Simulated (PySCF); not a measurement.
# One shape, several levels: YN2H4F (SMILES [NH2][Y]([NH2])[F])

Aim: a comparison of 3 runs (HF/3-21G, PBE0/def2-SVP, CAM-B3LYP/def2-SVPD) of YN2H4F. Input form: a Python script.

Program for the calculation: PySCF 2.14.0.

### 1 The structure to begin with

The species is YN2H4F (8 atoms), meant as a singlet with charge 0. As SMILES, `[NH2][Y]([NH2])[F]`. Geometry: relaxed at PBE0-D4/def2-TZVP. This is one conformer, not always the lowest.

Bond lengths: N1–Y2 2.145 Å, Y2–N3 2.145 Å, Y2–F4 2.012 Å, N1–H5 1.013 Å, N1–H6 1.014 Å, N3–H7 1.013 Å, N3–H8 1.014 Å. Angles: N1–Y2–N3 118.1°, N1–Y2–F4 120.9°, N3–Y2–F4 120.9°, Y2–N1–H5 127.4°, Y2–N1–H6 126.6°, Y2–N3–H7 127.5°, Y2–N3–H8 126.6°, H5–N1–H6 105.9°, H7–N3–H8 105.9°.

### 2 Energy and gradient at HF/3-21G (run 1)

geometry.xyz

```xyz
8
FH4N2Y
N      0.547200     1.759400    -0.357300
Y      0.638000    -0.315500     0.180600
N     -1.187700    -1.442400     0.179000
F      2.388000    -1.181800     0.667400
H      1.316200     2.417500    -0.405900
H     -0.282500     2.280900    -0.617000
H     -1.307300    -2.422900     0.405200
H     -2.111800    -1.095200    -0.052000
```

input.py

```python
# [NH2][Y]([NH2])[F]
import pyscf.grad
from pyscf import gto, scf

mol = gto.M(
    atom='geometry.xyz',
    spin=0,
    basis='3-21g',
    charge=0,
    verbose=4,
    max_memory=1860,
)

mf = scf.RHF(mol)
mf.conv_tol = 1e-10
mf.kernel()
if not mf.converged:
    mf = mf.newton().run(mf.mo_coeff, mf.mo_occ)

etot = mf.e_tot
print('E = %.10f Eh' % etot)
grad = mf.Gradients().kernel()
mf.analyze()
```

The run is started by

```bash
OMP_NUM_THREADS=1 python input.py
```

What it wrote:

```text
PySCF version 2.14.0

[... 86 lines left out ...]
MO #1   energy= -613.13018943881   occ= 2
[... 9 lines left out ...]
MO #11  energy= -11.8003580593718  occ= 2
[... 9 lines left out ...]
MO #21  energy= -1.25938903899646  occ= 2
[... 9 lines left out ...]
MO #31  energy= -0.444119000907161 occ= 2
[... 9 lines left out ...]
MO #41  energy= 0.200567872390885  occ= 0
[... 9 lines left out ...]
MO #51  energy= 1.10923277566374   occ= 0
[... 9 lines left out ...]
MO #61  energy= 1.50744698060452   occ= 0
[... 9 lines left out ...]
MO #71  energy= 3.84308948425168   occ= 0
[... 82 lines left out ...]
Dipole moment(X, Y, Z, Debye): -1.92481,  0.95446, -0.52746
```

Run time: 4.2 s. Hardware: 1 thread of Intel Xeon at 2.70GHz, shared host; peak memory 0.14 GiB.

### 3 Energy and gradient at PBE0/def2-SVP (core potential) (run 2)

job.py

```python
from pyscf import gto, dft

molecule = gto.M(
    atom=[
    ('N', (0.547200, 1.759400, -0.357300)),
    ('Y', (0.638000, -0.315500, 0.180600)),
    ('N', (-1.187700, -1.442400, 0.179000)),
    ('F', (2.388000, -1.181800, 0.667400)),
    ('H', (1.316200, 2.417500, -0.405900)),
    ('H', (-0.282500, 2.280900, -0.617000)),
    ('H', (-1.307300, -2.422900, 0.405200)),
    ('H', (-2.111800, -1.095200, -0.052000)),
],
    spin=0,
    max_memory=1860,
    basis='def2-svp',
    charge=0,
    ecp={'Y': 'def2-svp'},
    verbose=4,
)

mf = dft.RKS(molecule, xc='pbe0')
mf.conv_tol = 1e-10
mf.grids.level = 5
mf.kernel()
if not mf.converged:
    mf = mf.newton().run(mf.mo_coeff, mf.mo_occ)

etot = mf.e_tot
print('E = %.10f Eh' % etot)
grad = mf.nuc_grad_method().kernel()
mf.analyze()
```

The run is started by

```bash
OMP_NUM_THREADS=1 python job.py
```

What it wrote:

```text
PySCF version 2.14.0

[... 94 lines left out ...]
One-electron Energy =                 -597.159010057948535
[... 13 lines left out ...]
MO #9   energy= -0.799026161962428 occ= 2
[... 11 lines left out ...]
MO #21  energy= 0.0177427359172137 occ= 0
[... 11 lines left out ...]
MO #33  energy= 0.182345918782083  occ= 0
[... 11 lines left out ...]
MO #45  energy= 0.696811583594524  occ= 0
[... 11 lines left out ...]
MO #57  energy= 0.985471924385326  occ= 0
[... 11 lines left out ...]
MO #69  energy= 1.72241634507247   occ= 0
[... 11 lines left out ...]
MO #81  energy= 2.61983422979938   occ= 0
[... 11 lines left out ...]
MO #93  energy= 30.2054614507591   occ= 0
[... 104 lines left out ...]
Dipole moment(X, Y, Z, Debye): -2.02458,  1.00368, -0.55631
```

It took 38 s on 1 thread of Intel Xeon at 2.70GHz, shared host; peak memory 0.91 GiB.

### 4 Energy and forces at CAM-B3LYP/def2-SVPD (core potential) (run 3)

mol.xyz

```xyz
8
FH4N2Y
N      0.547200     1.759400    -0.357300
Y      0.638000    -0.315500     0.180600
N     -1.187700    -1.442400     0.179000
F      2.388000    -1.181800     0.667400
H      1.316200     2.417500    -0.405900
H     -0.282500     2.280900    -0.617000
H     -1.307300    -2.422900     0.405200
H     -2.111800    -1.095200    -0.052000
```

run.py

```python
from pyscf import gto, dft

mol = gto.M(
    atom='mol.xyz',
    charge=0,
    basis='def2-svpd',
    verbose=4,
    spin=0,
    ecp={'Y': 'def2-svp'},
    max_memory=1860,
)

ks = dft.RKS(mol, xc='cam-b3lyp')
ks.conv_tol = 1e-10
ks.grids.level = 5
ks.kernel()
if not ks.converged:
    ks = ks.newton().run(ks.mo_coeff, ks.mo_occ)

energy = ks.e_tot
print(f'total energy: {energy:.8f} hartree')
grad = ks.nuc_grad_method().kernel()
ks.analyze()
```

The run is started by

```bash
OMP_NUM_THREADS=1 python run.py
```

What it wrote:

```text
PySCF version 2.14.0

[... 101 lines left out ...]
MO #1   energy= -24.693732028061   occ= 2
[... 15 lines left out ...]
MO #17  energy= -0.388948380305884 occ= 2
[... 15 lines left out ...]
MO #33  energy= 0.174206938202496  occ= 0
[... 15 lines left out ...]
MO #49  energy= 0.328786035504644  occ= 0
[... 15 lines left out ...]
MO #65  energy= 0.606639490312408  occ= 0
[... 15 lines left out ...]
MO #81  energy= 1.00221878717016   occ= 0
[... 15 lines left out ...]
MO #97  energy= 1.62422470787696   occ= 0
[... 15 lines left out ...]
MO #113 energy= 2.47559105396297   occ= 0
[... 15 lines left out ...]
MO #129 energy= 30.0057166491208   occ= 0
[... 140 lines left out ...]
Dipole moment(X, Y, Z, Debye): -1.83409,  0.90950, -0.50200
```

Run time: 88 s. Hardware: 1 thread of Intel Xeon at 2.70GHz, shared host; peak memory 1.4 GiB.

### 5 All runs side by side

| run | level | core potential | integration grid | energy (Eh) | dipole moment (D) | HOMO energy (eV) | LUMO energy (eV) | wall time |
| --- | --- | --- | --- | --- | --- | --- | --- | --- |
| 1 | HF/3-21G | – | – | -3525.360310 | 2.21 | -9.38 | 0.97 | 4.2 s |
| 2 | PBE0/def2-SVP (core potential) | def2-svp | 5 | -249.830664 | 2.33 | -6.52 | -1.39 | 38 s |
| 3 | CAM-B3LYP/def2-SVPD (core potential) | def2-svp | 5 | -249.986476 | 2.11 | -8.23 | -0.83 | 88 s |

### 6 Outcome

| quantity | value |
| --- | --- |
| run 3: total energy | -249.98648 Eh |
| run 3: dipole moment | 2.11 D |
| run 3: HOMO energy | -8.23 eV |
| run 3: LUMO energy | -0.83 eV |
| run 3: HOMO–LUMO gap | 7.40 eV |
| run 3: largest force on an atom | 0.328 eV/Å |

In words: The dipole moment (its size) runs from 2.11 D (CAM-B3LYP/def2-SVPD) to 2.33 D (PBE0/def2-SVP). The two ends differ in method and basis. The HOMO–LUMO gap runs from 5.13 eV (PBE0/def2-SVP) to 10.35 eV (HF/3-21G). The two ends differ in method and basis and core potential. Totals of different functionals can't be ranked against each other. Some runs of one species differ in core potentials or relativity; totals across that change don't compare. In run 1 relativity is left out where basis or elements ask for it. All runs together took 2.2 min, the longest 88 s.
